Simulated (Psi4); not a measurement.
**U-wB97X-D/def2-TZVPP (density fitting, sweep point 4) run of C2HF2Ge (SMILES C#[C][Ge]([F])[F])**

Aim: the vertical doublet–quartet gap of C2HF2Ge at U-wB97X-D/def2-TZVPP (density fitting, sweep point 4), from 2 runs. 

Program for the calculation: Psi4 1.11.

### 1 The system as given

C2HF2Ge: 6 atoms, total charge 0, spin state doublet. SMILES: `C#[C][Ge]([F])[F]`. Geometry: relaxed at PBE0-D4/def2-TZVP.

Bond lengths: C1–C2 1.206 Å, C2–Ge3 1.892 Å, Ge3–F4 1.728 Å, Ge3–F5 1.728 Å, C1–H6 1.067 Å. Angles: C1–C2–Ge3 171.1°, C2–Ge3–F4 108.5°, C2–Ge3–F5 108.5°, F4–Ge3–F5 104.7°, C2–C1–H6 178.2°.

### 2 A single-point energy at U-wB97X-D/def2-TZVPP (density fitting, sweep point 4)

Contents of c2hf2ge.dat:

```
memory 1.6 GB

molecule {
  0 2
  C     -0.190100     0.518400     1.692900
  C     -0.131400     0.204200     0.530300
  Ge    -0.289600    -0.139700    -1.323100
  F     -0.276600    -1.850600    -1.565100
  F      1.142900     0.424100    -2.108200
  H     -0.213200     0.779700     2.727000
  symmetry c1
}

set reference uks
set puream true
set scf_type df
set dft_radial_points 99
set dft_spherical_points 590
set maxiter 100

E, wfn = energy('wb97x-d/def2-TZVPP', return_wfn=True)
```

The run is started by

```bash
$ psi4 c2hf2ge.dat c2hf2ge.out -n 1
```

c2hf2ge.out:

```text
[...]
  Running in c1 symmetry.
[...]
  Nuclear repulsion =  338.439495053189944
[...]
  Multiplicity = 2
[...]
  Nalpha       = 32
  Nbeta        = 31
[...]
    Number of basis functions: 186
[...]
   @DF-UKS iter   1: -2352.27679153574263   -2.91704e+00   1.56808e-02 ADIIS/DIIS
[...]
   @DF-UKS iter  10: -2353.56457779317816   -2.13290e-07   6.11352e-07 DIIS
[...]
   @S^2 Observed:                7.525039394E-01
[...]
    Orbital Energies [Eh]
    ---------------------
    Alpha Occupied:
       1A   -399.069978     2A    -50.014703     3A    -44.513654
       4A    -44.512355     5A    -44.511960     6A    -24.801260
       7A    -24.801231     8A    -10.329874     9A    -10.318331
      10A     -6.406025    11A     -4.571712    12A     -4.569769
      13A     -4.568161    14A     -1.400540    15A     -1.391341
      16A     -1.382207    17A     -1.380587    18A     -1.380180
      19A     -1.276890    20A     -1.252601    21A     -0.883935
      22A     -0.707897    23A     -0.649342    24A     -0.568980
      25A     -0.567851    26A     -0.537819    27A     -0.513251
      28A     -0.505879    29A     -0.500823    30A     -0.417371
      31A     -0.409967    32A     -0.343556
[...]
  @DF-UKS Final Energy: -2353.56457779317816
   => Energetics <=
    Nuclear Repulsion Energy =            338.4394950531899440
    One-Electron Energy =               -3950.2680382164908224
    Two-Electron Energy =                1340.0341994118728053
    DFT Exchange-Correlation Energy =     -81.7689849887339761
    Empirical Dispersion Energy =          -0.0012490530168007
    VV10 Nonlocal Energy =                  0.0000000000000000
    Total Energy =                      -2353.5645777931781595
[...]
 Multipole Moments:
 ------------------------------------------------------------------------------------
     Multipole            Electronic (a.u.)      Nuclear  (a.u.)        Total (a.u.)
 ------------------------------------------------------------------------------------
 L = 1.  Multiply by 2.5417464519 to convert [e a0] to [Debye]
 Dipole X            :         -1.6573429            1.0174442           -0.6398988
 Dipole Y            :         -0.6778976            1.2773611            0.5994635
 Dipole Z            :         -7.1682587            8.0078096            0.8395509
 Magnitude           :                                                    1.2139492
[...]
```

It took 55 s on 1 thread of Intel Xeon Platinum 8259CL at 2.50GHz (Skylake/Cascade Lake), shared host; peak memory 1.3 GiB.

### 3 The quartet at the same level

Contents of calc.inp:

```
memory 1600 mb

molecule {
  0 4
  C     -0.190100     0.518400     1.692900
  C     -0.131400     0.204200     0.530300
  Ge    -0.289600    -0.139700    -1.323100
  F     -0.276600    -1.850600    -1.565100
  F      1.142900     0.424100    -2.108200
  H     -0.213200     0.779700     2.727000
  symmetry c1
}

set {
  basis def2-TZVPP
  reference uks
  puream true
  scf_type df
  dft_radial_points 99
  dft_spherical_points 590
  maxiter 100
}

e_tot = energy('wb97x-d')
print_variables()
```

The run is started by

```bash
$ psi4 -i calc.inp -o calc.out -n 1
```

calc.out:

```text
[...]
  Running in c1 symmetry.
[...]
  Nuclear repulsion =  338.439495053189944
[...]
  Multiplicity = 4
[...]
  Nalpha       = 33
  Nbeta        = 30
[...]
    Number of basis functions: 186
[...]
   @DF-UKS iter   1: -2351.97606886313497   -2.61632e+00   1.58908e-02 ADIIS/DIIS
[...]
   @DF-UKS iter  11: -2353.37287718107746   -2.71742e-07   6.42642e-07 DIIS
[...]
   @S^2 Observed:                3.759061437E+00
[...]
    Orbital Energies [Eh]
    ---------------------
    Alpha Occupied:
       1A   -399.055500     2A    -50.000133     3A    -44.499282
       4A    -44.497555     5A    -44.497452     6A    -24.791171
       7A    -24.791134     8A    -10.356404     9A    -10.348808
      10A     -6.391983    11A     -4.558292    12A     -4.554957
      13A     -4.554415    14A     -1.387062    15A     -1.377691
      16A     -1.368962    17A     -1.366686    18A     -1.366117
      19A     -1.267833    20A     -1.243311    21A     -0.947634
      22A     -0.718487    23A     -0.661524    24A     -0.573728
      25A     -0.562217    26A     -0.529634    27A     -0.509010
      28A     -0.503842    29A     -0.496209    30A     -0.489923
      31A     -0.452243    32A     -0.342541    33A     -0.215611
[...]
  @DF-UKS Final Energy: -2353.37287718107746
   => Energetics <=
    Nuclear Repulsion Energy =            338.4394950531899440
    One-Electron Energy =               -3950.3265721357993243
    Two-Electron Energy =                1340.3120916887037311
    DFT Exchange-Correlation Energy =     -81.7966427341555686
    Empirical Dispersion Energy =          -0.0012490530168007
    VV10 Nonlocal Energy =                  0.0000000000000000
    Total Energy =                      -2353.3728771810779108
[...]
 Multipole Moments:
 ------------------------------------------------------------------------------------
     Multipole            Electronic (a.u.)      Nuclear  (a.u.)        Total (a.u.)
 ------------------------------------------------------------------------------------
 L = 1.  Multiply by 2.5417464519 to convert [e a0] to [Debye]
 Dipole X            :         -1.6238024            1.0174442           -0.6063583
 Dipole Y            :         -0.6408782            1.2773611            0.6364829
 Dipole Z            :         -6.9254639            8.0078096            1.0823457
 Magnitude           :                                                    1.3943648
[...]
```

It took 54 s on 1 thread of Intel Xeon Platinum 8259CL at 2.50GHz (Skylake/Cascade Lake), shared host; peak memory 1.3 GiB.

### 4 Results

Level: U-wB97X-D/def2-TZVPP (density fitting, sweep point 4).

| quantity | value |
| --- | --- |
| doublet: total energy | -2353.56458 Eh |
| doublet: dipole moment | 3.09 D |
| doublet: HOMO energy (highest over α and β) | -9.35 eV |
| doublet: LUMO energy (lowest over α and β) | -2.78 eV |
| doublet: dispersion energy | -3.28 kJ/mol |
| doublet: ⟨S²⟩ | 0.753 |
| quartet: total energy | -2353.37288 Eh |
| quartet: dipole moment | 3.54 D |
| quartet: HOMO energy (highest over α and β) | -5.87 eV |
| quartet: LUMO energy (lowest over α and β) | -4.07 eV |
| quartet: dispersion energy | -3.28 kJ/mol |
| quartet: ⟨S²⟩ | 3.759 |
| vertical energy of the quartet above the doublet | 5.216 eV |

In words: At this shape the quartet lies 5.22 eV (120 kcal/mol) above the doublet.
